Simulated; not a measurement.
# OZr (ZrO) at CCSD(T)/ANO-RCC-MB (sfX2C)

Wanted: a structure relaxation of OZr (ZrO). 

Program for the calculation: unnamed code.

## (1) The structure to begin with

OZr has 2 atoms, charge 0, and is taken as a singlet. As SMILES, `[O][Zr]`. The bond length is the measured one. The run starts from this shape.

Bond lengths: O1–Zr2 1.712 Å.

## (2) A structure relaxation at CCSD(T)/ANO-RCC-MB (sfX2C)

File in.yaml:

```yaml
crystal:
  periodic: [false, false, false]
  atoms:
    - {symbol: O, position_ang: [0.000000, 0.000000, 0.000000]}
    - {symbol: Zr, position_ang: [0.000000, 0.000000, 1.711600]}
basis:
  gaussian:
    orbitals: ANO-RCC-MB.json
hamiltonian:
  pseudopotentials: {relativity: scalar}
relax:
  f_tol: 0.005
output: {orbitals: {seedname: orbitals}}
correlation:
  method: ccsd_t
  electrons: all
```

The basis set ANO-RCC-MB is read from a file made from the Basis Set Exchange's data (not shown).

Command:

```console
$ dft run in.yaml --threads 1 --pin off --max-ram 2610MiB --events-out events.jsonl --progress --plain --runs-dir runs
```

Log:

```text
Warning: RAYON_NUM_THREADS=1 ignored (pool sized by the plan → 1); use --threads N
The last accepted step is kept in runs//last_step.txt (removed where the run ends without a failure and the disk answers)
Functional definition: HF
  name "HF"
  exchange = exact_x
  correlation = 0
498 factors; integrals over basis functions are off by at most 4.4e-5 eV
mean field evaluation 1: about -99885.6321 eV, gradient 4.5e1 eV
mean field evaluation 2: about -99885.6504 eV, gradient 4.5e1 eV
mean field evaluation 4: about -99893.8713 eV, gradient 8.3e0 eV
mean field evaluation 8: about -99894.1043 eV, gradient 3.7e-2 eV
mean field evaluation 16: about -99893.8593 eV, gradient 8.3e0 eV
mean field evaluation 32: about -99892.3452 eV, gradient 2.8e-2 eV
mean field evaluation 64: about -99892.3466 eV, gradient 9.9e-3 eV
mean field evaluation 96: about -99889.6799 eV, gradient 2.9e-2 eV
mean field evaluation 128: about -99880.9265 eV, gradient 2.2e0 eV
mean field evaluation 160: about -99886.7064 eV, gradient 4.8e0 eV
mean field -99894.10484139 eV, -3671.0406422647 hartree, gradient 1.2e-6 eV, S^2 0.000000; 3 other end points of the search recorded, 0 dependent functions left out; unrestricted orbitals would lower it
determinant -99894.10484139 eV, -3671.0406422647 hartree, with singles and doubles -99899.72736732 eV, -3671.2472662818 hartree
determinant -99892.34662345 eV, -3670.9760289473 hartree, with singles and doubles -99896.42623847 eV, -3671.1259520343 hartree
reference -99894.10484139 eV, -3671.0406422647 hartree; 24, 24 occupied and 8, 8 virtual orbitals, 498 factors
second order -6.09002706 eV of doubles, -0.00000000 eV of singles
cycle   1  -5.62325591 eV  change   -7.3e-4 eV  update   1.5e-3
cycle   2  -5.62331464 eV  change   -5.9e-5 eV  update   9.8e-4
cycle   3  -5.62315598 eV  change    1.6e-4 eV  update   6.0e-4
cycle   4  -5.62403604 eV  change   -8.8e-4 eV  update   2.1e-4
cycle   5  -5.62365647 eV  change    3.8e-4 eV  update   9.2e-5
cycle   6  -5.62375993 eV  change   -1.0e-4 eV  update   5.0e-5
cycle   7  -5.62372541 eV  change    3.5e-5 eV  update   1.6e-5
cycle   8  -5.62372096 eV  change    4.5e-6 eV  update   3.4e-6
cycle   9  -5.62371884 eV  change    2.1e-6 eV  update   1.1e-6
cycle  10  -5.62371833 eV  change    5.2e-7 eV  update   2.9e-7
perturbative correction -0.55550734 eV, -0.0204145181 hartree
the calculation of the forces begins
WARN: the results are in doubt because the forces depend on a large response of the orbitals (multiplier 0.014) and may be wrong
relax step   1: F+E_penalty+E_count = -99900.28406705 eV  Δ(F+E_penalty+E_count) = +0.000e0 eV  max|allowed force component| = 5.688e0 eV/Å  Δτ_max = 0.0000 Å  (265 SCF iters, accepted)
these checks for a lower state are left out or cut short: starts, cluster_reference, orbital_swaps, neighbouring_geometries, increment
498 factors; integrals over basis functions are off by at most 4.5e-5 eV
mean field -99894.10193731 eV, -3671.0405355420 hartree, gradient 9.7e-7 eV, S^2 0.000000; 0 other end points of the search recorded, 0 dependent functions left out; unrestricted orbitals would lower it
reference -99894.10193731 eV, -3671.0405355420 hartree; 24, 24 occupied and 8, 8 virtual orbitals, 498 factors
second order -6.37171467 eV of doubles, -0.00000000 eV of singles
cycle   1  -4.65554591 eV  change     1.7e0 eV  update   3.0e-1
cycle   2  -5.69214722 eV  change    -1.0e0 eV  update   2.3e-1
cycle   3  -5.76460148 eV  change   -7.2e-2 eV  update   4.7e-2
cycle   4  -5.76939162 eV  change   -4.8e-3 eV  update   1.3e-2
cycle   5  -5.77525019 eV  change   -5.9e-3 eV  update   4.4e-3
cycle   6  -5.77901730 eV  change   -3.8e-3 eV  update   1.6e-3
cycle   7  -5.77787351 eV  change    1.1e-3 eV  update   9.4e-4
cycle   8  -5.77645736 eV  change    1.4e-3 eV  update   4.1e-4
cycle   9  -5.77757587 eV  change   -1.1e-3 eV  update   3.0e-4
cycle  10  -5.77729266 eV  change    2.8e-4 eV  update   1.2e-4
cycle  11  -5.77726556 eV  change    2.7e-5 eV  update   2.1e-5
cycle  12  -5.77728446 eV  change   -1.9e-5 eV  update   8.6e-6
cycle  13  -5.77728342 eV  change    1.0e-6 eV  update   4.4e-6
cycle  14  -5.77728053 eV  change    2.9e-6 eV  update   1.6e-6
cycle  15  -5.77728141 eV  change   -8.8e-7 eV  update   5.6e-7
perturbative correction -0.65610697 eV, -0.0241114863 hartree
the calculation of the forces begins
WARN: the results are in doubt because the forces depend on a large response of the orbitals (multiplier 0.019) and may be wrong
relax step   2: F+E_penalty+E_count = -99900.53532569 eV  Δ(F+E_penalty+E_count) = -2.513e-1 eV  max|allowed force component| = 2.792e-2 eV/Å  Δτ_max = 0.0478 Å  (38 SCF iters, accepted)
these checks for a lower state are left out or cut short: starts, cluster_reference, orbital_swaps, neighbouring_geometries, increment
498 factors; integrals over basis functions are off by at most 4.5e-5 eV
mean field -99894.10036524 eV, -3671.0404777693 hartree, gradient 2.3e-6 eV, S^2 0.000000; 0 other end points of the search recorded, 0 dependent functions left out; unrestricted orbitals would lower it
reference -99894.10036524 eV, -3671.0404777693 hartree; 24, 24 occupied and 8, 8 virtual orbitals, 498 factors
second order -6.37351194 eV of doubles, -0.00000000 eV of singles
cycle   1  -4.65497302 eV  change     1.7e0 eV  update   3.0e-1
cycle   2  -5.69307392 eV  change    -1.0e0 eV  update   2.3e-1
cycle   3  -5.76551139 eV  change   -7.2e-2 eV  update   4.7e-2
cycle   4  -5.77031805 eV  change   -4.8e-3 eV  update   1.3e-2
cycle   5  -5.77618353 eV  change   -5.9e-3 eV  update   4.4e-3
cycle   6  -5.77996159 eV  change   -3.8e-3 eV  update   1.6e-3
cycle   7  -5.77881762 eV  change    1.1e-3 eV  update   9.4e-4
cycle   8  -5.77739773 eV  change    1.4e-3 eV  update   4.1e-4
cycle   9  -5.77851642 eV  change   -1.1e-3 eV  update   3.0e-4
cycle  10  -5.77823316 eV  change    2.8e-4 eV  update   1.2e-4
cycle  11  -5.77820589 eV  change    2.7e-5 eV  update   2.1e-5
cycle  12  -5.77822477 eV  change   -1.9e-5 eV  update   8.7e-6
cycle  13  -5.77822407 eV  change    7.0e-7 eV  update   4.4e-6
cycle  14  -5.77822044 eV  change    3.6e-6 eV  update   1.6e-6
cycle  15  -5.77822127 eV  change   -8.3e-7 eV  update   6.4e-7
perturbative correction -0.65674762 eV, -0.0241350298 hartree
the calculation of the forces begins
WARN: the results are in doubt because the forces depend on a large response of the orbitals (multiplier 0.019) and may be wrong
relax step   3: F+E_penalty+E_count = -99900.53533413 eV  Δ(F+E_penalty+E_count) = -8.436e-6 eV  max|allowed force component| = 2.121e-3 eV/Å  Δτ_max = 0.0003 Å  (31 SCF iters, accepted)
498 factors; integrals over basis functions are off by at most 4.5e-5 eV
mean field evaluation 192: about -99884.2820 eV, gradient 4.6e1 eV
mean field evaluation 224: about -99892.3542 eV, gradient 1.1e0 eV
mean field evaluation 256: about -99864.9966 eV, gradient 1.1e2 eV
mean field evaluation 288: about -99889.9811 eV, gradient 1.9e-3 eV
mean field evaluation 320: about -99883.0292 eV, gradient 6.3e-2 eV
mean field evaluation 352: about -99885.2752 eV, gradient 9.9e0 eV
mean field evaluation 384: about -99892.3663 eV, gradient 6.7e-2 eV
mean field -99894.10036524 eV, -3671.0404777693 hartree, gradient 2.3e-6 eV, S^2 0.000000; 6 other end points of the search recorded, 0 dependent functions left out; unrestricted orbitals would lower it
mean field evaluation 416: about -99894.1004 eV, gradient 2.3e-6 eV
determinant -99894.10036524 eV, -3671.0404777693 hartree, with singles and doubles -99899.87654876 eV, -3671.2527485986 hartree
determinant -99892.36630047 eV, -3670.9767520646 hartree, with singles and doubles -99896.55635958 eV, -3671.1307338966 hartree
reference -99894.10036524 eV, -3671.0404777693 hartree; 24, 24 occupied and 8, 8 virtual orbitals, 498 factors
second order -6.37351194 eV of doubles, -0.00000000 eV of singles
cycle   1  -5.77799855 eV  change   -1.8e-3 eV  update   1.6e-3
cycle   2  -5.77731704 eV  change    6.8e-4 eV  update   1.1e-3
cycle   3  -5.77769587 eV  change   -3.8e-4 eV  update   6.1e-4
cycle   4  -5.77830741 eV  change   -6.1e-4 eV  update   2.3e-4
cycle   5  -5.77827029 eV  change    3.7e-5 eV  update   1.2e-4
cycle   6  -5.77829072 eV  change   -2.0e-5 eV  update   4.4e-5
cycle   7  -5.77821913 eV  change    7.2e-5 eV  update   2.1e-5
cycle   8  -5.77822967 eV  change   -1.1e-5 eV  update   3.9e-6
cycle   9  -5.77821995 eV  change    9.7e-6 eV  update   2.7e-6
cycle  10  -5.77822126 eV  change   -1.3e-6 eV  update   1.0e-6
cycle  11  -5.77822177 eV  change   -5.1e-7 eV  update   4.5e-7
perturbative correction -0.65674774 eV, -0.0241350345 hartree
the calculation of the forces begins
WARN: the results are in doubt because the forces depend on a large response of the orbitals (multiplier 0.019) and may be wrong
Total energy: -99900.53533475 eV, -3671.2769585372 hartree
Relativity: scalar
Atom 0 at     0.000000    -0.000000    -0.048067 Å, force     0.000000    -0.000000    -0.002121 eV/Å
Atom 1 at    -0.000000     0.000000     1.759667 Å, force     0.000000     0.000000     0.002121 eV/Å
Dipole moment:    -0.000000    -0.000000     0.507210 e Å
In doubt: the forces depend on a large response of the orbitals (multiplier 0.019) and may be wrong
```

It took 36 s on 1 thread of Intel Xeon Platinum 8375C at 2.90GHz (Ice Lake), shared host; peak memory 0.23 GiB.

Step by step:

| step | energy from the first frame kept (eV) | largest force (eV/Å) |
| --- | --- | --- |
| 1 | 0.0000 | 5.6876 |
| 2 | -0.2513 | 0.0279 |
| 3 | -0.2513 | 0.0021 |

After the run. Bond lengths: O1–Zr2 1.808 Å.

## (3) Outcome

At CCSD(T)/ANO-RCC-MB (sfX2C):

```
                             quantity           value
              total energy at the end  -3671.27696 Eh
   dipole moment (correlated density)          2.44 D
  HOMO energy (Hartree–Fock orbitals)        -7.01 eV
  LUMO energy (Hartree–Fock orbitals)         0.46 eV
HOMO–LUMO gap (Hartree–Fock orbitals)         7.47 eV
                   correlation energy      -236.5 mEh
                          bond length         1.808 Å
                       (T) correction      -24.14 mEh
                        T1 diagnostic           0.020
```

In words: At the final geometry: Bond lengths: O1–Zr2 1.808 Å. The T1 diagnostic of 0.020 is above the customary mark of 0.02, so a single reference may not serve. The restricted solution is unstable to spin breaking: an unrestricted one lies lower. The optimisation took 2 steps and changed the energy by -0.251 eV. The triples make up 10.2 % of the correlation energy.
